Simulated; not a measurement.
# Sc: structure types compared

Which of 2 starting structures gives the lowest energy for Sc? Each is relaxed alike.

Computed with an electronic-structure code (DFT r2SCAN, scalar-relativistic, plane waves, PAW, unless a step's input says otherwise).

## Step 1: The system as given

It takes space group I4_1/amd (No. 141, tetragonal). Conventional cell: a = 5.731 Å, b = 5.731 Å, c = 3.127 Å, α = 90.00°, β = 90.00°, γ = 90.00°. Sc (site symmetry -4m2) has 6 Sc at 2.97 to 3.13 Å as nearest neighbours.

Structure file:

```
CELL_PARAMETERS angstrom
-2.86569 2.86569 1.56328
2.86569 -2.86569 1.56328
2.86569 2.86569 -1.56328
ATOMIC_POSITIONS crystal
Sc 0.00000 0.00000 0.00000
Sc 0.75000 0.25000 0.50000
```

This is candidate A: beta-tin type (I4_1/amd, No. 141).

## Step 2: Probe: one point at the start (candidate A)

input.yaml

```yaml
crystal:
  lattice:
    - [-2.8656851931, 2.8656851931, 1.5632841718]
    - [2.8656851931, -2.8656851931, 1.5632841718]
    - [2.8656851931, 2.8656851931, -1.5632841718]
  atoms:
    - { symbol: Sc, position: [0.0, 0.0, 0.0] }
    - { symbol: Sc, position: [0.75, 0.25, 0.5] }
basis:
  ecutwfc: 500
kpoints:
  mp_grid: { grid: [6, 6, 6] }
hamiltonian:
  xc: r2scan
scf:
  occupations: { method: gaussian, width: 0.1 }
  lower_state_search: "off"
output:
  forces: true
  stress: true
  eigenvalues: true
```

What it wrote, shortened:

```text
[...]
SCF converged after 6 iterations
Free energy (F): -4280.363017 eV
[...]
E sigma→0 (E₀):  -4280.356784 eV
Entropy (-TS):   -0.012467 eV (-6.234 meV/atom)
Fermi energy:    8.928267 eV
[...]
--- Forces (eV/Å), atoms counted from 1 ---
  atom   1  Sc     0.00000000    -0.00000000     0.00000000
  atom   2  Sc     0.00000000     0.00000000     0.00000000
[...]
--- Stress (GPa, compression-positive) ---
       -2.642064       0.000000       0.000000
        0.000000      -2.642064       0.000000
        0.000000       0.000000      -1.400285
  P = ⅓ Tr σ = -2.2281 GPa (-22.281 kbar)
--- Band table (eV; the first three rows and the last of 30) ---
  k-point 0: bands = ["-43.0845", "-42.9602", "-20.9093", "-20.9093", "-20.5023", "-20.5023", "-20.4188", "-20.4143", "3.5463", "7.2282", "8.9250", "9.0265", "9.7845", "11.6840", "11.6840"]
[...]
```

Wall time 1.9 s (1 thread of an x86-64 CPU, shared host); peak memory 0.53 GiB.

From the probe: pressure -2.2 GPa, largest force 0.00 eV/Å, gap on this mesh none (metal). By this gap the next run takes a mesh of 20×20×20.

## Step 3: The relaxation (candidate A)

Changes to input.yaml since step 2:

```diff
@@ -11,3 +11,3 @@
 kpoints:
-  mp_grid: { grid: [6, 6, 6] }
+  mp_grid: { grid: [20, 20, 20] }
 hamiltonian:
@@ -16,3 +16,2 @@
   occupations: { method: gaussian, width: 0.1 }
-  lower_state_search: "off"
 output:
@@ -21 +20,6 @@
   eigenvalues: true
+relax:
+  adjacent_minimum: "off"
+  f_tol: 0.01
+  max_steps: 80
+  cell: { stress_tol: 0.05 }
```

What it wrote:

```text
Warning: RAYON_NUM_THREADS=1 ignored (pool sized by the plan → 1); use --threads N
Engine: dft, x86_64-unknown-linux-gnu
Pseudopotentials: kind: paw
Pseudopotential: Sc, paw, valence charge 11, recommended cutoff 500 eV (meta_gga), Sc.paw
Functional definition: r2SCAN
  parameter k0 = 0.174
  parameter k1 = 0.065
  parameter a1 = 4.9479
  exchange = r2scan_x(k0 = k0, k1 = k1, a1 = a1)
  correlation = r2scan_c
Crystal: 2 atoms, lattice volume = 51.352 Å³
Basis set: ecut = 500 eV, 1301 PW (Γ), exchange–correlation on 128×128×128 points (64 copies of the dense FFT grid, shifted against one another)
Bands: 15, of which v1, the nominal top of the filled ones, is band 11 counted from 1 (10 counted from 0)
Symmetry: 16 space group operations
Space group: I41/amd (ITA 141), of the structure as read, at distance tolerance 3.7e-5 Å
k-points: 641 of 8000
Non-local potential: Sc, projectors of the file, l = 0: 3, l = 1: 2, l = 2: 3, l = 3: 1
PAW form: soft (Blöchl's): semilocal exchange-correlation on the pseudo side does not see the compensation charge
PAW frozen core: Sc, regenerated for the run's functional (the file was generated under x = pbe(κ = 0.804, μ = 0.2195149727645171), c = pbe(β = 0.06672455060314922))
PAW one-centre angular grid: Sc, 590 points (default); XC on 160 Gauss nodes
Initial density: superposition of atomic densities (neutral atoms: chi_scale 0, normalization atom), corrected by the library's trained network
Initial wavefunctions: pseudopotential atomic-orbital guess
Functional: x = r2scan, c = r2scan; τ floored in thin density (d = 2e-4 eV/Å³)
SCF iter   1: F=—  HF=-4280.330706 eV  |F-HF|=—  |Δ(HF+E_count)|=         —  Δρ=1.36e-2  dr2=1.10e-1  dr2_τ=5.25e-3  ethr=1.77e-3  ⟨swp⟩=3.1  Hψ=42593  notcnv=0
preconditioner: auto → Kerker (q_TF=auto, 2.369 Å⁻¹)  [metal: Δε(μ)=0.004 eV  Ē_g=2.747 eV  σ=0.100 eV  W_gap=0.02  n_scr=16 (ndim 8)  ℏωp=12.7 eV  f_vac=0.000  D(μ)=3.23/eV (n_scr^D=36)]
SCF iter   2: F=—  HF=-4280.359818 eV  |F-HF|=—  |Δ(HF+E_count)|=   2.91e-2  Δρ=6.18e-3  dr2=2.72e-2  dr2_τ=6.67e-4  ethr=4.98e-4  ⟨swp⟩=2.9  Hψ=22254  notcnv=0
SCF iter   3: F=—  HF=-4280.354159 eV  |F-HF|=—  |Δ(HF+E_count)|=   5.66e-3  Δρ=1.70e-3  dr2=1.80e-3  dr2_τ=1.35e-4  ethr=1.24e-4  ⟨swp⟩=2.4  Hψ=15375  notcnv=0
SCF iter   4: F=—  HF=-4280.354542 eV  |F-HF|=—  |Δ(HF+E_count)|=   3.83e-4  Δρ=4.19e-4  dr2=1.09e-4  dr2_τ=1.42e-6  ethr=8.17e-6  ⟨swp⟩=2.5  Hψ=13892  notcnv=0
SCF iter   5: F=—  HF=-4280.354563 eV  |F-HF|=—  |Δ(HF+E_count)|=   2.12e-5  Δρ=6.68e-5  dr2=9.62e-7  dr2_τ=2.29e-7  ethr=4.96e-7  ⟨swp⟩=2.2  Hψ=14972  notcnv=0
SCF iter   6: F=—  HF=-4280.354565 eV  |F-HF|=—  |Δ(HF+E_count)|=   1.81e-6  Δρ=1.61e-5  dr2=9.47e-8  dr2_τ=4.96e-9  ethr=4.55e-10  ⟨swp⟩=5.1  Hψ=44509  notcnv=0
SCF iter   7: F=-4280.354565 eV  HF=-4280.354565 eV  |F-HF|=7.40e-10  |Δ(HF+E_count)|=   6.63e-8  Δρ=3.09e-6  dr2=6.17e-9  dr2_τ=1.24e-10  ethr=4.30e-10  ⟨swp⟩=2.0  Hψ=35026  notcnv=0
SCF 1 converged in 7 iterations: F = -4280.354565 eV  dr2 = 6.17e-9
relax step   1: F+E_penalty+E_count = -4280.35456480 eV  Δ(F+E_penalty+E_count) = +0.000e0 eV  max|allowed force component| = 1.388e-17 eV/Å  Δτ_max = 0.0000 Å  P = -2.145 GPa  Ω = 51.352 Å³  (7 SCF iters, dr2 threshold 1.00e-7 eV, accepted)
Crystal: 2 atoms, lattice volume = 48.551 Å³
Basis set: ecut = 500 eV, 1253 PW (Γ), exchange–correlation on 128×128×128 points (64 copies of the dense FFT grid, shifted against one another)
Initial density: handed on by an earlier stage of this run
Initial wavefunctions: those handed on with the density
iter 1 solved again at ethr=1.89e-6 eV; its pass at ethr=3.10e-3 eV (dr2=4.16e-4 eV) is discarded
SCF iter   1: F=—  HF=-4280.276398 eV  |F-HF|=—  |Δ(HF+E_count)|=         —  Δρ=1.33e-3  dr2=4.30e-4  dr2_τ=3.83e-2  ethr=1.89e-6  ⟨swp⟩=2.3  Hψ=72550  notcnv=0
preconditioner: auto → Kerker (q_TF=auto, 2.391 Å⁻¹)  [metal: Δε(μ)=0.002 eV  Ē_g=2.740 eV  σ=0.100 eV  W_gap=0.01  n_scr=16 (ndim 8)  ℏωp=13.1 eV  f_vac=0.000  D(μ)=3.51/eV (n_scr^D=44)]
SCF iter   2: F=—  HF=-4280.375201 eV  |F-HF|=—  |Δ(HF+E_count)|=   9.88e-2  Δρ=9.43e-4  dr2=3.99e-4  dr2_τ=2.49e-5  ethr=1.89e-6  ⟨swp⟩=2.4  Hψ=19519  notcnv=0
SCF iter   3: F=—  HF=-4280.375321 eV  |F-HF|=—  |Δ(HF+E_count)|=   1.20e-4  Δρ=5.52e-4  dr2=1.44e-4  dr2_τ=4.97e-6  ethr=1.82e-6  ⟨swp⟩=1.0  Hψ=9615  notcnv=0
SCF iter   4: F=—  HF=-4280.375369 eV  |F-HF|=—  |Δ(HF+E_count)|=   4.80e-5  Δρ=8.34e-5  dr2=3.50e-6  dr2_τ=1.27e-7  ethr=6.56e-7  ⟨swp⟩=2.0  Hψ=11176  notcnv=0
SCF iter   5: F=-4280.375370 eV  HF=-4280.375370 eV  |F-HF|=6.78e-8  |Δ(HF+E_count)|=   8.62e-7  Δρ=2.25e-5  dr2=1.67e-7  dr2_τ=1.95e-8  ethr=9.09e-10  ⟨swp⟩=3.0  Hψ=34722  notcnv=0
the search or the solves at the SCF's close seem to have found levels that the self-consistency loop had missed (the run counts 2). By its estimate they hold under 1e-12 electrons; where the run keeps them, the occupations were computed again with them
SCF 2 converged in 5 iterations: F = -4280.375370 eV  dr2 = 1.67e-7
relax step   2: F+E_penalty+E_count = -4280.37537020 eV  Δ(F+E_penalty+E_count) = -2.081e-2 eV  max|allowed force component| = 1.735e-17 eV/Å  Δτ_max = 0.0000 Å  P = +0.281 GPa  Ω = 48.551 Å³  energy of the carried Pulay correction = +1.523e-3 eV  (5 SCF iters, dr2 threshold 2.00e-7 eV, accepted)
Crystal: 2 atoms, lattice volume = 48.783 Å³
Basis set: ecut = 500 eV, 1269 PW (Γ), exchange–correlation on 128×128×128 points (64 copies of the dense FFT grid, shifted against one another)
iter 1 solved again at ethr=1.73e-6 eV; its pass at ethr=3.10e-3 eV (dr2=3.81e-4 eV) is discarded
SCF iter   1: F=—  HF=-4280.374600 eV  |F-HF|=—  |Δ(HF+E_count)|=         —  Δρ=7.77e-4  dr2=3.89e-4  dr2_τ=8.00e-4  ethr=1.73e-6  ⟨swp⟩=2.0  Hψ=64067  notcnv=0
preconditioner: auto → Kerker (q_TF=auto, 2.389 Å⁻¹)  [metal: Δε(μ)=0.003 eV  Ē_g=2.728 eV  σ=0.100 eV  W_gap=0.01  n_scr=16 (ndim 8)  ℏωp=13.0 eV  f_vac=0.000  D(μ)=3.61/eV (n_scr^D=44)]
SCF iter   2: F=—  HF=-4280.375835 eV  |F-HF|=—  |Δ(HF+E_count)|=   1.24e-3  Δρ=2.08e-4  dr2=2.65e-5  dr2_τ=4.71e-6  ethr=1.73e-6  ⟨swp⟩=2.2  Hψ=15389  notcnv=0
SCF iter   3: F=—  HF=-4280.375842 eV  |F-HF|=—  |Δ(HF+E_count)|=   6.72e-6  Δρ=1.19e-4  dr2=9.12e-6  dr2_τ=1.24e-7  ethr=1.20e-7  ⟨swp⟩=1.0  Hψ=9628  notcnv=0
SCF iter   4: F=-4280.375842 eV  HF=-4280.375842 eV  |F-HF|=3.36e-8  |Δ(HF+E_count)|=   1.81e-7  Δρ=1.75e-5  dr2=1.10e-7  dr2_τ=4.30e-9  ethr=9.09e-10  ⟨swp⟩=3.1  Hψ=35649  notcnv=0
SCF 3 converged in 4 iterations: F = -4280.375842 eV  dr2 = 1.10e-7
relax step   3: F+E_penalty+E_count = -4280.37584214 eV  Δ(F+E_penalty+E_count) = -4.719e-4 eV  max|allowed force component| = 3.469e-18 eV/Å  Δτ_max = 0.0000 Å  P = -0.023 GPa  Ω = 48.783 Å³  energy of the carried Pulay correction = +1.383e-3 eV  (4 SCF iters, dr2 threshold 2.00e-7 eV, accepted)
Crystal: 2 atoms, lattice volume = 48.773 Å³
iter 1 solved again at ethr=3.45e-8 eV; its pass at ethr=3.10e-3 eV (dr2=7.58e-6 eV) is discarded
SCF iter   1: F=—  HF=-4280.375847 eV  |F-HF|=—  |Δ(HF+E_count)|=         —  Δρ=1.19e-4  dr2=8.35e-6  dr2_τ=1.44e-5  ethr=3.45e-8  ⟨swp⟩=2.0  Hψ=63121  notcnv=0
preconditioner: auto → Kerker (q_TF=auto, 2.389 Å⁻¹)  [metal: Δε(μ)=0.002 eV  Ē_g=2.729 eV  σ=0.100 eV  W_gap=0.01  n_scr=16 (ndim 8)  ℏωp=13.0 eV  f_vac=0.000  D(μ)=3.54/eV (n_scr^D=44)]
SCF iter   2: F=—  HF=-4280.375866 eV  |F-HF|=—  |Δ(HF+E_count)|=   1.88e-5  Δρ=3.20e-5  dr2=4.78e-7  dr2_τ=1.12e-7  ethr=3.45e-8  ⟨swp⟩=2.1  Hψ=14596  notcnv=0
SCF iter   3: F=—  HF=-4280.375866 eV  |F-HF|=—  |Δ(HF+E_count)|=   1.67e-7  Δρ=1.64e-5  dr2=1.41e-7  dr2_τ=2.29e-9  ethr=1.40e-10  ⟨swp⟩=4.5  Hψ=33708  notcnv=0
SCF iter   4: F=-4280.375866 eV  HF=-4280.375866 eV  |F-HF|=4.98e-10  |Δ(HF+E_count)|=   9.60e-9  Δρ=2.51e-6  dr2=2.67e-9  dr2_τ=9.39e-11  ethr=1.40e-10  ⟨swp⟩=2.2  Hψ=30993  notcnv=0
SCF 4 converged in 4 iterations: F = -4280.375866 eV  dr2 = 2.67e-9
relax step   4: F+E_penalty+E_count = -4280.37586570 eV  Δ(F+E_penalty+E_count) = -2.356e-5 eV  max|allowed force component| = 1.041e-17 eV/Å  Δτ_max = 0.0000 Å  P = -0.002 GPa  Ω = 48.773 Å³  energy of the carried Pulay correction = +1.390e-3 eV  (4 SCF iters, dr2 threshold 3.09e-8 eV, accepted)
Initial wavefunctions: pseudopotential atomic-orbital guess (no wavefunctions were taken with the density)
iter 1 solved again at ethr=8.30e-9 eV; its pass at ethr=3.10e-3 eV (dr2=1.83e-6 eV) is discarded
SCF iter   1: F=—  HF=-4280.374586 eV  |F-HF|=—  |Δ(HF+E_count)|=         —  Δρ=1.42e-4  dr2=1.04e-6  dr2_τ=1.13e-5  ethr=8.30e-9  ⟨swp⟩=3.0  Hψ=67527  notcnv=0
preconditioner: auto → Kerker (q_TF=auto, 2.389 Å⁻¹)  [metal: Δε(μ)=0.002 eV  Ē_g=2.729 eV  σ=0.100 eV  W_gap=0.01  n_scr=16 (ndim 8)  ℏωp=13.0 eV  f_vac=0.000  D(μ)=3.55/eV (n_scr^D=44)]
SCF iter   2: F=—  HF=-4280.374589 eV  |F-HF|=—  |Δ(HF+E_count)|=   2.31e-6  Δρ=7.52e-5  dr2=2.93e-7  dr2_τ=4.94e-7  ethr=4.74e-9  ⟨swp⟩=2.7  Hψ=17286  notcnv=0
SCF iter   3: F=—  HF=-4280.374589 eV  |F-HF|=—  |Δ(HF+E_count)|=   5.37e-7  Δρ=3.09e-6  dr2=1.81e-9  dr2_τ=1.72e-9  ethr=1.33e-9  ⟨swp⟩=2.5  Hψ=15892  notcnv=0
SCF iter   4: F=—  HF=-4280.374589 eV  |F-HF|=—  |Δ(HF+E_count)|=   2.86e-9  Δρ=5.75e-7  dr2=1.99e-10  dr2_τ=1.17e-11  ethr=8.24e-12  ⟨swp⟩=2.0  Hψ=16081  notcnv=0
SCF iter   5: F=—  HF=-4280.374589 eV  |F-HF|=—  |Δ(HF+E_count)|=  4.82e-11  Δρ=2.05e-7  dr2=2.80e-11  dr2_τ=1.69e-12  ethr=1.00e-12  ⟨swp⟩=2.6  Hψ=15295  notcnv=0
SCF iter   6: F=-4280.374589 eV  HF=-4280.374589 eV  |F-HF|=0.00e0  |Δ(HF+E_count)|=    0.00e0  Δρ=3.94e-8  dr2=6.51e-13  dr2_τ=1.91e-13  ethr=1.00e-12  ⟨swp⟩=4.0  Hψ=34014  notcnv=0
SCF 5 converged in 6 iterations: F = -4280.374589 eV  dr2 = 6.51e-13
relax step   5: F+E_penalty+E_count = -4280.37458918 eV  Δ(F+E_penalty+E_count) = +1.277e-3 eV  max|allowed force component| = 6.939e-18 eV/Å  Δτ_max = 0.0000 Å  P = -0.015 GPa  Ω = 48.773 Å³  stress off target by 1.63e-2 GPa  SCF on the basis re-selected at this cell (its energy is not comparable with the rows above)  (6 SCF iters)
basis re-selected at this cell: Δ(F+E_penalty+E_count) = +1.277e-3 eV, ΔP = -0.013 GPa vs the last step (what re-selecting the basis moved, of the pressure what is left beyond the Pulay correction that the steps carried, after the strain that the cell walked since its last selection, with what the two solves' SCF thresholds leave and, on support functions, any second-order correction that the steps lacked; it is no measure of the basis error at this ecutwfc). This SCF's stress stands 1.63e-2 GPa from its target on what of the cell is left free (relax.cell.stress_tol is 5.00e-2 GPa) and its largest allowed force component is 6.94e-18 eV/Å (relax.f_tol is 1.00e-2 eV/Å): within both
SCF converged after 6 iterations
Free energy (F): -4280.374589 eV
Harris-Foulkes:  -4280.374589 eV  (|F-HF|=0.00e0)
Internal energy: -4280.356855 eV  (E = F + TS)
E sigma→0 (E₀):  -4280.365722 eV
Entropy (-TS):   -0.017735 eV (-8.867 meV/atom)
Fermi energy:    9.518649 eV
--- Per-component energies (eV) ---
  E_band       = -360.874780
  E_kinetic    = 520.924677
  E_local      = -1701.713254  (includes V_loc(G=0)·N_el)
  E_nonlocal   = 165.589279
  E_hartree    = 581.120613
  E_xc         = -199.942206
  E_vxc        = -282.499922  (∫ρ·V_xc dr)
  E_paw        = -1928.649844  (= ΣΔE_a)
  E_vpaw       = -243.993625  (= ΣTr[D̂ρ^β])
  E_aug_tail   = 0.000010  (compensation charges beyond the density's cutoff)
  E_vtau       = 18.576834  (kinetic-family band-sum trace: ∫τ·v_τ [+ j·A + Jᵃ·Aᵃ] dr)
  E_ewald      = -1717.209146
  E_core_change = -0.476984  (= ΣΔE_core)
  E_smearing   = -0.017735  (= −TS)
  E_closure    = 0.000000  (closes the sum)
  Σ components = -4280.374589   (vs F -4280.374589, Δ=0.00e0)
--- Forces (eV/Å), atoms counted from 1 ---
  atom   1  Sc    -0.00000000     0.00000000     0.00000000
  atom   2  Sc     0.00000000    -0.00000000     0.00000000
  max |Σ_I F_I| component: 0.00e0 eV/Å
--- Stress (GPa, compression-positive) ---
       -0.016321       0.000000      -0.000000
        0.000000      -0.016321       0.000000
        0.000000      -0.000000      -0.012396
  P = ⅓ Tr σ = -0.0150 GPa (-0.150 kbar)
--- Band table (eV; the first three rows and the last of 641) ---
  k-point 0: bands = ["-42.3923", "-42.2332", "-20.2576", "-20.2576", "-19.7677", "-19.7677", "-19.7006", "-19.6942", "4.0400", "7.6592", "9.4957", "9.6590", "10.4445", "12.3366", "12.3366"]
  k-point 1: bands = ["-42.3913", "-42.2342", "-20.2552", "-20.2550", "-19.7737", "-19.7714", "-19.6977", "-19.6939", "4.0701", "7.6722", "9.5045", "9.6410", "10.4266", "12.3397", "12.3509"]
  k-point 2: bands = ["-42.3883", "-42.2370", "-20.2480", "-20.2473", "-19.7893", "-19.7822", "-19.6931", "-19.6912", "4.1600", "7.7080", "9.5312", "9.5911", "10.3766", "12.3428", "12.3880"]
  k-point 640: bands = ["-42.3108", "-42.3108", "-20.3546", "-20.3546", "-19.7093", "-19.7093", "-19.7008", "-19.7008", "7.8346", "7.8346", "9.1112", "9.1112", "10.3753", "10.3753", "12.0188"]
--- Relaxed structure (4 steps of the walk, 4 accepted, 1 SCFs on fresh bases) ---
  F+E_penalty+E_count = -4280.37458918 eV   max|allowed force component| = 6.939e-18 eV/Å   (the final SCF, on the basis selected at the relaxed cell)
  cell:  # Å, volume = 48.7735 Å³
    - [-2.8008057495908814, 2.8008057495908814, 1.5543814362128427]
    - [2.8008057495908814, -2.8008057495908814, 1.5543814362128427]
    - [2.8008057495908814, 2.8008057495908814, -1.5543814362128427]
  atoms:
    - { symbol: Sc, position: [1.0501033209616914e-36, -5.250516604808457e-37, 5.250516604808457e-37] }
    - { symbol: Sc, position: [0.75, 0.24999999999999997, 0.49999999999999994] }
```

Wall time 2.1 min (1 thread of an x86-64 CPU, shared host); peak memory 1 GiB.

Step by step:

| step | energy from step 1 (eV/cell) | largest force component (eV/Å) | pressure (GPa) | volume (Å³) |
| --- | --- | --- | --- | --- |
| 1 | 0.0000 | 0.0000 | -2.14 | 51.35 |
| 2 | -0.0208 | 0.0000 | 0.28 | 48.55 |
| 3 | -0.0213 | 0.0000 | -0.02 | 48.78 |
| 4 | -0.0213 | 0.0000 | 0.00 | 48.77 |
| 5 | -0.0200 | 0.0000 | -0.02 | 48.77 |

Step 1 is the start. Step 5 repeats the geometry before it on a plane-wave basis chosen anew for that cell, so its energy need not be comparable with the rows above.

Lengths and angles in the start's conventional setting:

|  | before | after | change |
| --- | --- | --- | --- |
| a (Å) | 5.731 | 5.602 | -2.3 % |
| b (Å) | 5.731 | 5.602 | -2.3 % |
| c (Å) | 3.127 | 3.109 | -0.6 % |
| volume (Å³/atom) | 25.68 | 24.39 | -5.0 % |
| shortest distance (Å) | 2.970 | 2.907 | -2.1 % |
| space group (0.01 Å) | I4_1/amd | I4_1/amd | same |

Forces and stress were held to the start's 16 operations: a distortion of lower symmetry was not tested.

## Step 4: Candidate B: diamond type (Fd-3m, No. 227)

Symmetry: Fd-3m, No. 227, cubic system. Conventional cell: a = 6.114 Å, b = 6.114 Å, c = 6.114 Å, α = 90.00°, β = 90.00°, γ = 90.00°. Around Sc (site symmetry -43m) lie 4 Sc at 2.65 Å.

```cif
data_structure
_symmetry_space_group_name_H-M 'P 1'
_symmetry_Int_Tables_number 1
_cell_length_a 4.3236
_cell_length_b 4.3236
_cell_length_c 4.3236
_cell_angle_alpha 60.000
_cell_angle_beta 60.000
_cell_angle_gamma 60.000
_cell_volume 57.15
loop_
_atom_site_label
_atom_site_type_symbol
_atom_site_fract_x
_atom_site_fract_y
_atom_site_fract_z
_atom_site_occupancy
Sc1 Sc 0.50000 0.50000 0.50000 1
Sc2 Sc 0.75000 0.75000 0.75000 1
```

## Step 5: A first look at the start (candidate B)

input.yaml

```yaml
crystal:
  lattice:
    - [0.0, 3.057245911, 3.057245911]
    - [3.057245911, 0.0, 3.057245911]
    - [3.057245911, 3.057245911, 0.0]
  atoms:
    - { symbol: Sc, position: [0.5, 0.5, 0.5] }
    - { symbol: Sc, position: [0.75, 0.75, 0.75] }
basis:
  ecutwfc: 500
kpoints:
  mp_grid: { grid: [6, 6, 6] }
hamiltonian:
  xc: r2scan
scf:
  occupations: { method: gaussian, width: 0.1 }
  lower_state_search: "off"
output:
  forces: true
  stress: true
  eigenvalues: true
```

What it wrote, shortened:

```text
Warning: RAYON_NUM_THREADS=1 ignored (pool sized by the plan → 1); use --threads N
[...]
[... 3 set-up lines as earlier in the session ...]
[...]
Crystal: 2 atoms, lattice volume = 57.151 Å³
Basis set: ecut = 500 eV, 1459 PW (Γ), exchange–correlation on 128×128×128 points (64 copies of the dense FFT grid, shifted against one another)
[...]
  atom   2  Sc     0.00000000     0.00000000     0.00000000
[...]
--- Stress (GPa, compression-positive) ---
        1.398345       0.000000       0.000000
        0.000000       1.398345      -0.000000
       -0.000000       0.000000       1.398345
  P = ⅓ Tr σ = 1.3983 GPa (13.983 kbar)
--- Band table (eV; the first three rows and the last of 16) ---
  k-point 0: bands = ["-44.4470", "-44.0395", "-22.2955", "-22.2955", "-22.2955", "-21.6712", "-21.6712", "-21.6712", "2.8682", "7.3784", "7.3784", "7.9779", "7.9779", "7.9779", "9.5656"]
[...]
```

Wall time 1.5 s (1 thread of an x86-64 CPU, shared host); peak memory 0.5 GiB.

From the probe: pressure 1.4 GPa, largest force 0.00 eV/Å, gap on this mesh none (metal). By this gap the next run takes a mesh of 16×16×16.

(Continued in part 2 of 3.)
